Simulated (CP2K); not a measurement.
# GaH2S (SMILES [SH][GaH]) at GFN2-xTB

What is the energy difference between two shapes of GaH2S at GFN2-xTB? 

The results are computed with CP2K 2026.2.

6 further runs of the same task are left out: 6 set aside as unsound or not needed.

### 1 The molecule

GaH2S has 4 atoms, charge 0, and is taken as a doublet. As SMILES, `[SH][GaH]`. Geometry: a GFN2-xTB relaxation, a rough one for these elements and not checked as a minimum.

Bond lengths: S1–Ga2 2.335 Å, S1–H3 1.333 Å, Ga2–H4 1.818 Å. Angles: S1–Ga2–H4 118.0°, Ga2–S1–H3 90.5°.

### 2 Energy and gradient at GFN2-xTB

File qs.inp:

```
&GLOBAL
  PROJECT_NAME qs
  RUN_TYPE ENERGY_FORCE
  PRINT_LEVEL MEDIUM
&END

&FORCE_EVAL
  METHOD QS
  &DFT
    MULTIPLICITY 2
    UKS T
    &QS
      METHOD XTB
      EPS_DEFAULT 1.0E-10
      &XTB
        GFN_TYPE TBLITE
        &TBLITE
          METHOD GFN2
        &END
        CHECK_ATOMIC_CHARGES F
      &END
    &END
    &POISSON
      PERIODIC NONE
      POISSON_SOLVER ANALYTIC
    &END
    &SCF
      SCF_GUESS ATOMIC
      EPS_SCF 1.0E-07
      MAX_SCF 150
      ADDED_MOS 4
      &DIAGONALIZATION
        ALGORITHM STANDARD
      &END
      &MIXING
        METHOD DIRECT_P_MIXING
        ALPHA 0.4
      &END
    &END
    &PRINT
      &MOMENTS
        PERIODIC F
        REFERENCE COM
        MAX_MOMENT 1
      &END
      &MO ON
        ENERGIES T
        OCCUPATION_NUMBERS T
        NDIGITS 6
        &EACH
          QS_SCF 0
        &END
        ADD_LAST NUMERIC
      &END
      &HIRSHFELD OFF
      &END
    &END
  &END
  &SUBSYS
    &CELL
      ABC 9.4 11.3 10.6
      PERIODIC NONE
    &END
    &COORD
      UNIT bohr
      S      1.3131896    -2.2519110    -0.0883636
      Ga    -0.8608080     1.5688317     0.2950429
      H      0.8412494    -2.7864012     2.3271410
      H     -1.2936309     3.4694805    -2.5338204
    &END
    &TOPOLOGY
      &CENTER_COORDINATES
      &END
    &END
  &END
  &PRINT
    &FORCES ON
    &END
  &END
&END
```

Started as:

```console
$ OMP_NUM_THREADS=1 cp2k.psmp -i qs.inp > qs.out 2>&1
```

Log:

```text
CP2K| version string:                                       CP2K version 2026.2
[...]
 GLOBAL| Method name                                                        CP2K
[...]
 GLOBAL| Run type                                                   ENERGY_FORCE
[...]
                             - Atoms:                                          4
[...]
                             - Spherical basis functions:                     20
[...]
 Number of electrons:                                                          6
[...]
  *** SCF run converged in    16 steps ***
[...]
  Fermi energy:                                                -0.34948969666914
[...]
 TB_DIPOLE| Moment [Debye]         -1.01298036       0.78937090       2.16431160
 TB_DIPOLE| Derivative [a.u.]       0.00000000       0.00000000       0.00000000
[...]
 ENERGY| Total FORCE_EVAL ( QS ) energy [hartree]             -5.448335405686555
 FORCES| Atomic forces [hartree/bohr]
 FORCES|   Atom     x               y               z               |f|
 FORCES|      1 -3.17705322E-05 -1.09146335E-04  5.53876375E-05   1.26451886E-04
 FORCES|      2  1.76270025E-04 -1.35547822E-03  2.11806735E-03   2.52083352E-03
 FORCES|      3  9.62031341E-05  5.43897811E-05 -8.08211989E-05   1.36913686E-04
 FORCES|      4 -2.40702627E-04  1.41023477E-03 -2.09263379E-03   2.53491934E-03
 FORCES| Sum    -1.21972744E-18 -8.67361738E-18 -4.33680869E-18
 FORCES| Total atomic force                                       9.77380597E-18
[...]
```

Run time: 0.22 s. Hardware: 1 thread of Arm Neoverse V2, shared host.

### 3 The distorted shape at the same level

File molecule.inp:

```
&global
    project_name molecule
    run_type ENERGY_FORCE
    print_level MEDIUM
&end global

&force_eval
    method QS
    &dft
        charge 0
        multiplicity 2
        spin_polarized T
        &qs
            method XTB
            eps_default 1.0E-10
            &xtb
                gfn_type TBLITE
                &tblite
                    method GFN2
                &end tblite
                check_atomic_charges F
            &end xtb
        &end qs
        ! no periodic images
        &poisson
            periodic NONE
            poisson_solver ANALYTIC
        &end poisson
        ! self-consistent field
        &scf
            scf_guess ATOMIC
            eps_scf 1.0E-07
            max_scf 150
            added_mos 4
            &diagonalization
                algorithm STANDARD
            &end diagonalization
            &mixing
                method DIRECT_P_MIXING
                alpha 0.4
            &end mixing
        &end scf
        ! extra output
        &print
            &moments
                periodic F
                reference COM
                max_moment 1
            &end moments
            &mo ON
                energies T
                occupation_numbers T
                ndigits 6
                &each
                    qs_scf 0
                &end each
                add_last NUMERIC
            &end mo
            &hirshfeld OFF
            &end hirshfeld
        &end print
    &end dft
    ! atoms, cell and kinds
    &subsys
        ! vacuum box
        &cell
            abc [angstrom] 9.3 11.4 10.5
            periodic NONE
        &end cell
        &coord
            UNIT bohr
            S      1.2080018    -2.1389942    -0.1886703
            Ga    -0.8936458     1.5638240     0.3001641
            H      0.9288892    -2.9139804     2.3490089
            H     -1.1801018     3.5435086    -2.3795412
        &end coord
        &topology
            &center_coordinates
            &end center_coordinates
        &end topology
    &end subsys
    ! extra output
    &print
        &forces ON
        &end forces
    &end print
&end force_eval
```

Started as:

```console
$ OMP_NUM_THREADS=1 cp2k.psmp molecule.inp > molecule.out
```

Log:

```text
CP2K| version string:                                       CP2K version 2026.2
[...]
 GLOBAL| Method name                                                        CP2K
[...]
 GLOBAL| Run type                                                   ENERGY_FORCE
[...]
                             - Atoms:                                          4
[...]
                             - Spherical basis functions:                     20
[...]
 Number of electrons:                                                          6
[...]
  *** SCF run converged in    16 steps ***
[...]
  Fermi energy:                                                -0.34511465428309
[...]
 TB_DIPOLE| Moment [Debye]         -0.82743950       0.45213098       2.11605593
 TB_DIPOLE| Derivative [a.u.]       0.00000000       0.00000000       0.00000000
[...]
 ENERGY| Total FORCE_EVAL ( QS ) energy [hartree]             -5.445237070001723
 FORCES| Atomic forces [hartree/bohr]
 FORCES|   Atom     x               y               z               |f|
 FORCES|      1  3.19958219E-03 -1.63204019E-02  2.01845714E-02   2.61535804E-02
 FORCES|      2 -4.80641553E-03  5.34163427E-03  7.05992169E-03   1.00735883E-02
 FORCES|      3  1.49379707E-03  9.07165625E-03 -2.32488503E-02   2.50007083E-02
 FORCES|      4  1.13036274E-04  1.90711142E-03 -3.99564284E-03   4.42888393E-03
 FORCES| Sum    -1.66696084E-18 -1.06251813E-17 -4.33680869E-18
 FORCES| Total atomic force                                       1.15966006E-17
[...]
```

It took 0.22 s on 1 thread of Arm Neoverse V2, shared host.

### 4 Summary of results

At GFN2-xTB:

```
                                                  quantity        value
                                 first shape: total energy  -5.44834 Eh
    first shape: dipole moment (from atomic charges alone)       2.52 D
           first shape: HOMO energy (highest over α and β)     -9.77 eV
            first shape: LUMO energy (lowest over α and β)     -9.25 eV
                     first shape: largest force on an atom   0.130 eV/Å
                             distorted shape: total energy  -5.44524 Eh
distorted shape: dipole moment (from atomic charges alone)       2.32 D
       distorted shape: HOMO energy (highest over α and β)     -9.64 eV
        distorted shape: LUMO energy (lowest over α and β)     -9.14 eV
                 distorted shape: largest force on an atom   1.345 eV/Å
                    energy change with the atoms displaced     0.084 eV
```

With the atoms displaced the energy rises by 0.08 eV (8.1 kJ/mol). The dipole (first shape) comes from point charges on the atoms alone, without atomic dipoles, so it is partial. The dipole (distorted shape) comes from point charges on the atoms alone, without atomic dipoles, so it is partial.
